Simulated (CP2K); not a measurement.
**GFN1-xTB run of C4H14AuClP2 (SMILES C[PH](C)->[Au]([Cl])<-[PH](C)C)**

What is the energy difference between two shapes of C4H14AuClP2 at GFN1-xTB? 

Program for the calculation: CP2K 2026.2.

3 further runs of the same task are left out: 3 set aside as unsound or not needed.

## Step 1: Starting point

C4H14AuClP2 has 22 atoms, charge 0, and is taken as a singlet. SMILES: `C[PH](C)->[Au]([Cl])<-[PH](C)C`. The shape comes from GFN2-xTB, which is rough for such elements, and wasn't checked as a minimum. This is one conformer, not always the lowest.

Some bond lengths: Au1–P2 2.255 Å, P2–C3 1.821 Å, P2–C4 1.821 Å, Au1–P12 2.855 Å, P12–C13 1.835 Å, P12–C14 1.835 Å, Au1–Cl22 2.277 Å, P2–H5 1.384 Å, C3–H6 1.090 Å, C3–H7 1.090 Å, C3–H8 1.091 Å, C4–H9 1.091 Å, C4–H10 1.089 Å, C4–H11 1.090 Å, P12–H15 1.406 Å, C13–H16 1.089 Å. Some angles: Au1–P2–C3 117.0°, Au1–P2–C4 117.2°, C3–P2–C4 103.4°, P2–Au1–P12 91.1°, P2–Au1–Cl22 175.5°, P12–Au1–Cl22 93.4°, Au1–P12–C13 94.5°, Au1–P12–C14 94.4°, C13–P12–C14 98.9°, Au1–P2–H5 115.9°.

## Step 2: Energy and gradient at GFN1-xTB

File run.py:

```python
import numpy as np
from ase import Atoms
from ase.calculators.cp2k import CP2K

atoms = Atoms(['Au', 'P', 'C', 'C', 'H', 'H', 'H', 'H', 'H', 'H', 'H', 'P', 'C', 'C', 'H', 'H', 'H', 'H', 'H', 'H', 'H', 'Cl'],
              positions=[(0.124600, 0.013160, -1.372840),
                         (1.851530, 0.004650, 0.076960),
                         (2.970500, -1.430900, 0.021010),
                         (2.987360, 1.427330, 0.025970),
                         (1.513970, 0.004020, 1.418780),
                         (2.389690, -2.335410, 0.198900),
                         (3.760780, -1.342710, 0.766880),
                         (3.408150, -1.487360, -0.976700),
                         (3.424690, 1.483060, -0.971820),
                         (2.417330, 2.337690, 0.208350),
                         (3.777120, 1.326550, 0.770800),
                         (-1.753940, -0.000710, 0.776820),
                         (-2.744280, 1.392620, 0.111020),
                         (-2.732980, -1.395480, 0.097210),
                         (-2.350200, -0.009460, 2.049630),
                         (-2.372380, 2.333040, 0.515380),
                         (-3.795700, 1.266420, 0.366370),
                         (-2.625450, 1.392860, -0.972340),
                         (-2.614420, -1.383670, -0.986130),
                         (-2.353280, -2.336870, 0.491980),
                         (-3.785330, -1.280530, 0.353930),
                         (-1.497770, 0.021710, -2.970140)])
atoms.set_cell([15.6, 12.7, 13.0])
atoms.center()
inp = """
&FORCE_EVAL
    METHOD QUICKSTEP
    &DFT
        &QS
            METHOD XTB
            EPS_DEFAULT 1.0E-10
            &XTB
                GFN_TYPE 1
                CHECK_ATOMIC_CHARGES F
            &END XTB
        &END QS
        ! cluster boundary conditions
        &POISSON
            PERIODIC NONE
            POISSON_SOLVER ANALYTIC
        &END POISSON
        ! SCF settings
        &SCF
            SCF_GUESS ATOMIC
            EPS_SCF 1.0E-07
            MAX_SCF 50
            &OT
                MINIMIZER DIIS
                PRECONDITIONER FULL_SINGLE_INVERSE
            &END OT
            &OUTER_SCF
                EPS_SCF 1.0E-07
                MAX_SCF 8
            &END OUTER_SCF
        &END SCF
        ! extra output
        &PRINT
            &MOMENTS
                PERIODIC F
                REFERENCE COM
                MAX_MOMENT 1
            &END MOMENTS
            &MO_CUBES
                NLUMO 3
                NHOMO -1
                WRITE_CUBE F
            &END MO_CUBES
            &HIRSHFELD OFF
            &END HIRSHFELD
        &END PRINT
    &END DFT
    &SUBSYS
    &END SUBSYS
&END FORCE_EVAL
"""
calc = CP2K(command="cp2k.psmp -s", label="gas", inp=inp, basis_set=None, basis_set_file=None, potential_file=None, pseudo_potential=None, xc=None, cutoff=None, max_scf=None, charge=None, uks=False,
            force_eval_method=None, print_level="LOW", poisson_solver=None, stress_tensor=False)
atoms.calc = calc
e = atoms.get_potential_energy()
f = atoms.get_forces()
print(f"energy = {e:.6f} eV")
print("forces (eV/angstrom):")
for s, v in zip(atoms.get_chemical_symbols(), f):
    print(f"{s:2s} {v[0]:10.5f} {v[1]:10.5f} {v[2]:10.5f}")
```

The run is started by

```bash
OMP_NUM_THREADS=1 python run.py
```

The log of the run:

```text
energy = -803.386638 eV
forces (eV/angstrom):
Au   -0.17626    0.00377   -0.16579
P    -0.07511    0.00174    0.20472
C     0.06872   -0.01128   -0.01424
C     0.06595    0.00668   -0.01219
H     0.00043    0.00094    0.01183
H     0.12748   -0.05145    0.00298
H     0.03949   -0.16609   -0.06926
H     0.06879   -0.11051    0.09061
H     0.07162    0.10873    0.08861
H     0.12699    0.05247    0.00368
H     0.04141    0.16605   -0.06896
P     0.48172    0.00023    0.09915
C    -0.12017   -0.02520   -0.03443
C    -0.11908    0.02573   -0.03460
H     0.02991   -0.00083    0.18438
H    -0.09578    0.05340   -0.07302
H    -0.07368    0.20899   -0.09120
H    -0.12743    0.16805    0.05210
H    -0.12607   -0.17022    0.05116
H    -0.09528   -0.05286   -0.07405
H    -0.07264   -0.20840   -0.09280
Cl   -0.04103    0.00006   -0.05865
```

gas.out, cut to the lines that bear on the results:

```text
CP2K| version string:                                       CP2K version 2026.2
[...]
 GLOBAL| Method name                                                        CP2K
[...]
 GLOBAL| Run type                                                   ENERGY_FORCE
[...]
 *** WARNING in qs_kind_types.F:2330 :: Information provided in the input ***
 *** file regarding BASIS for KIND <Au> will be ignored!                  ***
 *** WARNING in qs_kind_types.F:2330 :: Information provided in the input ***
 *** file regarding BASIS for KIND <P> will be ignored!                   ***
 *** WARNING in qs_kind_types.F:2330 :: Information provided in the input ***
 *** file regarding BASIS for KIND <C> will be ignored!                   ***
 *** WARNING in qs_kind_types.F:2330 :: Information provided in the input ***
 *** file regarding BASIS for KIND <H> will be ignored!                   ***
 *** WARNING in qs_kind_types.F:2330 :: Information provided in the input ***
 *** file regarding BASIS for KIND <Cl> will be ignored!                  ***
[...]
                             - Atoms:                                         22
[...]
                             - Spherical basis functions:                     80
[...]
 Number of electrons:                                                         58
[...]
     1 OT DIIS     0.80E-01    0.0     0.04247696       -29.4127442563 -2.94E+01
[...]
    22 OT DIIS     0.80E-01    0.0     0.00000009       -29.5239169675 -3.17E-12
  *** SCF run converged in    22 steps ***
[...]
 TB_DIPOLE| Moment [Debye]          5.25772207      -0.03470203       5.46419125
 TB_DIPOLE| Derivative [a.u.]       0.00000000       0.00000000       0.00000000
[...]
 ENERGY| Total FORCE_EVAL ( QS ) energy [hartree]            -29.523916967474129
[...]
```

It took 2.9 s on 1 thread of AMD EPYC 7R43 (Zen 3), shared host; peak memory 0.2 GiB.

## Step 3: The distorted shape

File job.py:

```python
import numpy as np
from ase import Atoms
from ase.calculators.cp2k import CP2K

atoms = Atoms(['Au', 'P', 'C', 'C', 'H', 'H', 'H', 'H', 'H', 'H', 'H', 'P', 'C', 'C', 'H', 'H', 'H', 'H', 'H', 'H', 'H', 'Cl'],
              positions=[(0.135857, 0.018176, -1.349117),
                         (1.872878, -0.034209, 0.090806),
                         (2.969501, -1.406321, -0.002120),
                         (2.962038, 1.466755, 0.035779),
                         (1.545247, 0.041002, 1.444132),
                         (2.405128, -2.347906, 0.203575),
                         (3.755099, -1.372332, 0.746880),
                         (3.367838, -1.458215, -0.975947),
                         (3.428523, 1.431111, -1.001374),
                         (2.403492, 2.361280, 0.219683),
                         (3.754926, 1.321980, 0.757867),
                         (-1.722432, -0.049011, 0.766493),
                         (-2.763494, 1.397375, 0.103545),
                         (-2.668882, -1.365243, 0.121926),
                         (-2.357581, -0.042249, 2.044186),
                         (-2.381710, 2.323733, 0.508646),
                         (-3.802180, 1.299401, 0.360672),
                         (-2.649834, 1.372080, -0.983515),
                         (-2.634790, -1.358614, -0.962273),
                         (-2.320783, -2.368724, 0.483901),
                         (-3.755316, -1.291978, 0.334815),
                         (-1.511101, 0.026213, -2.954032)])
atoms.set_cell([15.6, 12.7, 13.0])
atoms.center()
template = """
&FORCE_EVAL
  METHOD QS
  &DFT
    CHARGE 0
    MULTIPLICITY 1
    &QS
      METHOD XTB
      EPS_DEFAULT 1.0E-10
      &XTB
        GFN_TYPE 1
        CHECK_ATOMIC_CHARGES F
      &END XTB
    &END QS
    &POISSON
      PERIODIC NONE
      POISSON_SOLVER ANALYTIC
    &END POISSON
    &SCF
      SCF_GUESS ATOMIC
      EPS_SCF 1.0E-07
      MAX_SCF 50
      &OT ON
        MINIMIZER DIIS
        PRECONDITIONER FULL_SINGLE_INVERSE
      &END OT
      &OUTER_SCF
        EPS_SCF 1.0E-07
        MAX_SCF 8
      &END OUTER_SCF
    &END SCF
    &PRINT
      &MOMENTS
        PERIODIC F
        REFERENCE COM
        MAX_MOMENT 1
      &END MOMENTS
      &MO_CUBES
        NLUMO 3
        NHOMO -1
        WRITE_CUBE F
      &END MO_CUBES
      &HIRSHFELD OFF
      &END HIRSHFELD
    &END PRINT
  &END DFT
  &SUBSYS
  &END SUBSYS
&END FORCE_EVAL
"""
calc = CP2K(command="cp2k.psmp -s", label="job", inp=template, basis_set=None, basis_set_file=None, potential_file=None, pseudo_potential=None, xc=None, cutoff=None, max_scf=None, charge=None, uks=False,
            force_eval_method=None, print_level="LOW", poisson_solver=None, stress_tensor=False)
atoms.calc = calc
e = atoms.get_potential_energy()
f = atoms.get_forces()
print(f"energy = {e:.6f} eV")
print("forces (eV/angstrom):")
for s, v in zip(atoms.get_chemical_symbols(), f):
    print(f"{s:2s} {v[0]:10.5f} {v[1]:10.5f} {v[2]:10.5f}")
```

The run is started by

```bash
OMP_NUM_THREADS=1 python job.py
```

The log of the run:

```text
energy = -803.011996 eV
forces (eV/angstrom):
Au   -0.30043   -0.07875   -0.29854
P    -0.95542    1.85771    0.48776
C    -0.03493   -1.72279    1.42769
C     0.67119   -1.55736   -1.42387
H     0.01788   -0.24328   -0.16225
H     0.32294    0.58883   -0.28318
H     0.30364    0.02390   -0.04258
H     0.62854   -0.20581   -1.10030
H    -0.51520    0.52839    1.20399
H    -0.11103    0.45325   -0.07462
H     0.23829    0.33183    0.17293
P     0.43416    2.36101    0.95271
C     0.85620   -0.88786   -0.05424
C    -1.93962   -2.49276   -0.64174
H     0.31606    0.01970   -0.03219
H     0.07536    0.27459   -0.05783
H    -0.47543   -0.04368    0.09074
H    -0.11515    0.26286    0.17634
H     0.28400   -0.18111   -0.24034
H    -0.24608    0.81466   -0.33877
H     0.43902   -0.11236    0.18072
Cl    0.10601    0.00903    0.05757
```

job.out, cut to the lines that bear on the results:

```text
CP2K| version string:                                       CP2K version 2026.2
[...]
 GLOBAL| Method name                                                        CP2K
[...]
 GLOBAL| Run type                                                   ENERGY_FORCE
[...]
 *** WARNING in qs_kind_types.F:2330 :: Information provided in the input ***
 *** file regarding BASIS for KIND <Au> will be ignored!                  ***
 *** WARNING in qs_kind_types.F:2330 :: Information provided in the input ***
 *** file regarding BASIS for KIND <P> will be ignored!                   ***
 *** WARNING in qs_kind_types.F:2330 :: Information provided in the input ***
 *** file regarding BASIS for KIND <C> will be ignored!                   ***
 *** WARNING in qs_kind_types.F:2330 :: Information provided in the input ***
 *** file regarding BASIS for KIND <H> will be ignored!                   ***
 *** WARNING in qs_kind_types.F:2330 :: Information provided in the input ***
 *** file regarding BASIS for KIND <Cl> will be ignored!                  ***
[...]
                             - Atoms:                                         22
[...]
                             - Spherical basis functions:                     80
[...]
 Number of electrons:                                                         58
[...]
     1 OT DIIS     0.80E-01    0.0     0.04309429       -29.3966474184 -2.94E+01
[...]
    24 OT DIIS     0.80E-01    0.0     0.00000009       -29.5101491356 -1.19E-12
  *** SCF run converged in    24 steps ***
[...]
 TB_DIPOLE| Moment [Debye]          5.50646541      -0.50756257       5.46505830
 TB_DIPOLE| Derivative [a.u.]       0.00000000       0.00000000       0.00000000
[...]
 ENERGY| Total FORCE_EVAL ( QS ) energy [hartree]            -29.510149135579741
[...]
```

Run time: 3.3 s. Hardware: 1 thread of AMD EPYC 7R43 (Zen 3), shared host; peak memory 0.2 GiB.

## Step 4: Summary of results

Level: GFN1-xTB.

| quantity | value |
| --- | --- |
| first shape: total energy | -29.52392 Eh |
| first shape: dipole moment (from atomic charges alone) | 7.58 D |
| first shape: HOMO energy | -10.76 eV |
| first shape: dispersion energy | -32.99 kJ/mol |
| distorted shape: total energy | -29.51015 Eh |
| distorted shape: dipole moment (from atomic charges alone) | 7.77 D |
| distorted shape: HOMO energy | -10.77 eV |
| distorted shape: dispersion energy | -33.07 kJ/mol |
| energy change with the atoms displaced | 0.375 eV |

In words: With the atoms displaced the energy rises by 0.37 eV (8.6 kcal/mol). The first shape isn't relaxed at this level, so the change isn't measured from a minimum. The dipole (first shape) comes from point charges on the atoms alone, without atomic dipoles, so it is partial. The dipole (distorted shape) comes from point charges on the atoms alone, without atomic dipoles, so it is partial.
